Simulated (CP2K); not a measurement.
# SnHClF2 (SMILES [F][SnH]([F])[Cl]): PM6

Aim: the energy difference between two shapes of SnHClF2 at PM6, from 2 runs. 

The calculation is run with CP2K 2026.2.

1 further run of the same task is left out (set aside as unsound or not needed).

### 1 The system as given

The species is SnHClF2 (5 atoms), meant as a singlet with charge 0. As SMILES, `[F][SnH]([F])[Cl]`. Geometry: a GFN2-xTB relaxation, a rough one for these elements and not checked as a minimum.

Bond lengths: F1–Sn2 1.946 Å, Sn2–F3 1.946 Å, Sn2–Cl4 2.256 Å, Sn2–H5 1.698 Å. Angles: F1–Sn2–F3 103.4°, F1–Sn2–Cl4 104.7°, F3–Sn2–Cl4 104.7°, F1–Sn2–H5 104.8°, F3–Sn2–H5 104.8°, Cl4–Sn2–H5 131.5°.

### 2 The energy at PM6

Input file molecule.pdb:

```
HETATM    1 F    MOL A   1      -0.195  -0.794   1.665  1.00  0.00           F
HETATM    2 Sn   MOL A   1       0.144  -0.061  -0.105  1.00  0.00          SN
HETATM    3 F    MOL A   1      -0.216   1.839   0.116  1.00  0.00           F
HETATM    4 Cl   MOL A   1      -1.560  -0.821  -1.374  1.00  0.00          CL
HETATM    5 H    MOL A   1       1.827  -0.164  -0.302  1.00  0.00           H
END
```

Input file qs.inp:

```
&GLOBAL
 PROJECT qs
 RUN_TYPE ENERGY
 PRINT_LEVEL MEDIUM
&END GLOBAL

&FORCE_EVAL
 METHOD QS
 &DFT
  &QS
   METHOD PM6
   EPS_DEFAULT 1.0E-10
   &SE
    &COULOMB
     CUTOFF [angstrom] 50
     RC_RANGE [angstrom] 0
    &END COULOMB
    &EXCHANGE
     CUTOFF [angstrom] 50
     RC_RANGE [angstrom] 0
    &END EXCHANGE
   &END SE
  &END QS
  &POISSON
   PERIODIC NONE
   POISSON_SOLVER ANALYTIC
  &END POISSON
  &SCF
   SCF_GUESS ATOMIC
   EPS_SCF 1.0E-06
   MAX_SCF 80
   ADDED_MOS 2
   &DIAGONALIZATION
    ALGORITHM STANDARD
   &END DIAGONALIZATION
   &MIXING
    METHOD DIRECT_P_MIXING
    ALPHA 0.4
   &END MIXING
  &END SCF
  &PRINT
   &MOMENTS
    PERIODIC F
    REFERENCE COM
    MAX_MOMENT 1
   &END MOMENTS
   &MO ON
    ENERGIES T
    OCCUPATION_NUMBERS T
    NDIGITS 6
    &EACH
     QS_SCF 0
    &END EACH
    ADD_LAST NUMERIC
   &END MO
   &HIRSHFELD OFF
   &END HIRSHFELD
  &END PRINT
 &END DFT
 &SUBSYS
  &CELL
   ABC 13.4 12.7 13
   PERIODIC NONE
  &END CELL
  &TOPOLOGY
   COORD_FILE_NAME molecule.pdb
   COORD_FILE_FORMAT PDB
   CONN_FILE_FORMAT OFF
   &CENTER_COORDINATES
   &END CENTER_COORDINATES
  &END TOPOLOGY
 &END SUBSYS
&END FORCE_EVAL
```

Started as:

```
OMP_NUM_THREADS=1 cp2k.psmp qs.inp > qs.out
```

Log:

```text
CP2K| version string:                                       CP2K version 2026.2
[...]
 GLOBAL| Method name                                                        CP2K
[...]
 GLOBAL| Run type                                                         ENERGY
[...]
                             - Atoms:                                          5
[...]
                             - Spherical basis functions:                     22
[...]
 Number of electrons:                                                         26
[...]
     1 P_Mix/Diag. 0.40E+00    0.0     0.84134995       -44.5543458836 -4.46E+01
[...]
    16 DIIS/Diag.  0.26E-06    0.0     0.00000073       -47.2717449075 -1.90E-11
  *** SCF run converged in    16 steps ***
  Core-core repulsion energy [eV]:                           1225.84769249571514
  Core Hamiltonian energy [eV]:                             -2174.97603207099928
  Two-electron integral energy [eV]:                         -674.40251334536208
  Electronic energy [eV]:                                   -2512.17728874368049
  Total energy [eV]:                                        -1286.32959624796513
  Atomic reference energy [eV]:                              1280.09658096875773
  Heat of formation [kcal/mol]:                              -143.73675837135963
[...]
 SE_DIPOLE| Moment [Debye]         -3.44953151       1.52255141       2.62758538
 SE_DIPOLE| Derivative [a.u.]       0.00000000       0.00000000       0.00000000
 ENERGY| Total FORCE_EVAL ( QS ) energy [hartree]            -47.271744907528387
[...]
```

It took 0.47 s on 1 thread of Arm Neoverse N1, shared host; peak memory 0.14 GiB.

### 3 The distorted shape, same level

Input file molecule.pdb:

```
HETATM    1 F    MOL A   1      -0.196  -0.823   1.676  1.00  0.00           F
HETATM    2 Sn   MOL A   1       0.119  -0.043  -0.116  1.00  0.00          SN
HETATM    3 F    MOL A   1      -0.237   1.832   0.125  1.00  0.00           F
HETATM    4 Cl   MOL A   1      -1.562  -0.842  -1.385  1.00  0.00          CL
HETATM    5 H    MOL A   1       1.837  -0.141  -0.279  1.00  0.00           H
END
```

Input file qs.inp:

```
&GLOBAL
    PROJECT_NAME qs
    RUN_TYPE ENERGY
    PRINT_LEVEL MEDIUM
&END GLOBAL

&FORCE_EVAL
    METHOD QUICKSTEP
    &DFT
        &QS
            METHOD PM6
            EPS_DEFAULT 1.0E-10
            &SE
                &COULOMB
                    CUTOFF [angstrom] 50
                    RC_RANGE [angstrom] 0
                &END COULOMB
                &EXCHANGE
                    CUTOFF [angstrom] 50
                    RC_RANGE [angstrom] 0
                &END EXCHANGE
            &END SE
        &END QS
        &POISSON
            PERIODIC NONE
            POISSON_SOLVER ANALYTIC
        &END POISSON
        &SCF
            SCF_GUESS ATOMIC
            EPS_SCF 1.0E-06
            MAX_SCF 80
            ADDED_MOS 2
            &DIAGONALIZATION
                ALGORITHM STANDARD
            &END DIAGONALIZATION
            &MIXING
                METHOD DIRECT_P_MIXING
                ALPHA 0.4
            &END MIXING
        &END SCF
        &PRINT
            &MOMENTS
                PERIODIC F
                REFERENCE COM
                MAX_MOMENT 1
            &END MOMENTS
            &MO ON
                ENERGIES T
                OCCUPATION_NUMBERS T
                NDIGITS 6
                &EACH
                    QS_SCF 0
                &END EACH
                ADD_LAST NUMERIC
            &END MO
            &HIRSHFELD OFF
            &END HIRSHFELD
        &END PRINT
    &END DFT
    &SUBSYS
        &CELL
            ABC 13.4 12.7 13.1
            PERIODIC NONE
        &END CELL
        &TOPOLOGY
            COORD_FILE_NAME molecule.pdb
            COORD_FILE_FORMAT PDB
            CONN_FILE_FORMAT OFF
            &CENTER_COORDINATES
            &END CENTER_COORDINATES
        &END TOPOLOGY
    &END SUBSYS
&END FORCE_EVAL
```

Started as:

```
OMP_NUM_THREADS=1 cp2k.psmp -i qs.inp > qs.out 2>&1
```

Log:

```text
CP2K| version string:                                       CP2K version 2026.2
[...]
 GLOBAL| Method name                                                        CP2K
[...]
 GLOBAL| Run type                                                         ENERGY
[...]
                             - Atoms:                                          5
[...]
                             - Spherical basis functions:                     22
[...]
 Number of electrons:                                                         26
[...]
     1 P_Mix/Diag. 0.40E+00    0.0     0.83749623       -44.5652570167 -4.46E+01
[...]
    16 DIIS/Diag.  0.28E-06    0.0     0.00000089       -47.2697534250 -2.19E-11
  *** SCF run converged in    16 steps ***
  Core-core repulsion energy [eV]:                           1221.55737760361899
  Core Hamiltonian energy [eV]:                             -2174.71713328953547
  Two-electron integral energy [eV]:                         -666.23129913051957
  Electronic energy [eV]:                                   -2507.83278285479537
  Total energy [eV]:                                        -1286.27540525117615
  Atomic reference energy [eV]:                              1280.09658096875773
  Heat of formation [kcal/mol]:                              -142.48708419883513
[...]
 SE_DIPOLE| Moment [Debye]         -3.30959850       1.19841335       2.84477353
 SE_DIPOLE| Derivative [a.u.]       0.00000000       0.00000000       0.00000000
 ENERGY| Total FORCE_EVAL ( QS ) energy [hartree]            -47.269753424953493
[...]
```

Wall time 0.44 s (1 thread of Arm Neoverse N1, shared host); peak memory 0.14 GiB.

### 4 Results

At PM6:

```
                              quantity            value
             first shape: total energy     -47.27174 Eh
            first shape: dipole moment           4.60 D
              first shape: HOMO energy        -12.02 eV
              first shape: LUMO energy         -1.44 eV
            first shape: HOMO–LUMO gap         10.58 eV
        first shape: heat of formation  -143.7 kcal/mol
         distorted shape: total energy     -47.26975 Eh
        distorted shape: dipole moment           4.53 D
          distorted shape: HOMO energy        -12.01 eV
          distorted shape: LUMO energy         -1.51 eV
        distorted shape: HOMO–LUMO gap         10.51 eV
    distorted shape: heat of formation  -142.5 kcal/mol
energy change with the atoms displaced         0.054 eV
```

In words: With the atoms displaced the energy rises by 0.05 eV (1.2 kcal/mol). The first shape isn't relaxed at this level, so the change isn't measured from a minimum.
